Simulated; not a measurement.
# LiCd: the cost of one run

Computed with an electronic-structure code (DFT PBE, scalar-relativistic, plane waves, PAW, unless a step's input says otherwise).

## Step 1: The system as given

It takes space group Fd-3m (No. 227, cubic). The conventional cell has a = 6.665 Å, b = 6.665 Å, c = 6.665 Å, α = 90.00°, β = 90.00°, γ = 90.00°. Li (site symmetry -43m) is surrounded by 4 Li at 2.89 Å and 4 Cd at 2.89 Å. Cd (site symmetry -43m) has 4 Li at 2.89 Å and 4 Cd at 2.89 Å as nearest neighbours.

Structure file:

```xyz
4
Lattice="0.0000 3.3324 3.3324 3.3324 0.0000 3.3324 3.3324 3.3324 0.0000" Properties=species:S:1:pos:R:3 pbc="T T T"
Li    1.6662    1.6662    1.6662
Li    0.0000    0.0000    0.0000
Cd    4.9986    4.9986    4.9986
Cd    3.3324    3.3324    3.3324
```

The structure comes from the Materials Project (structure only).

## Step 2: A change within the space group

What differs from the listed cell: strain xx, yy, zz, yz, xz, xy = +1.7, +1.7, +1.7, +0.0, +0.0, +0.0 %.

Input file input.yaml:

```yaml
crystal:
  lattice:
    - [0.0, 3.3906377761, 3.3906377761]
    - [3.3906377761, 0.0, 3.3906377761]
    - [3.3906377761, 3.3906377761, 0.0]
  atoms:
    - { symbol: Li, position: [0.25, 0.25, 0.25] }
    - { symbol: Li, position: [0.0, 0.0, 0.0] }
    - { symbol: Cd, position: [0.75, 0.75, 0.75] }
    - { symbol: Cd, position: [0.5, 0.5, 0.5] }
basis:
  ecutwfc: 420
kpoints:
  mp_grid: { grid: [12, 12, 12] }
hamiltonian:
  xc: pbe
scf:
  occupations: { method: gaussian, width: 0.1 }
output:
  forces: true
  stress: true
  eigenvalues: true
```

Q: Estimate wall time and peak memory on 1 thread of an x86-64 CPU, shared host.

About 3.3 s, with a peak of 0.48 GiB.
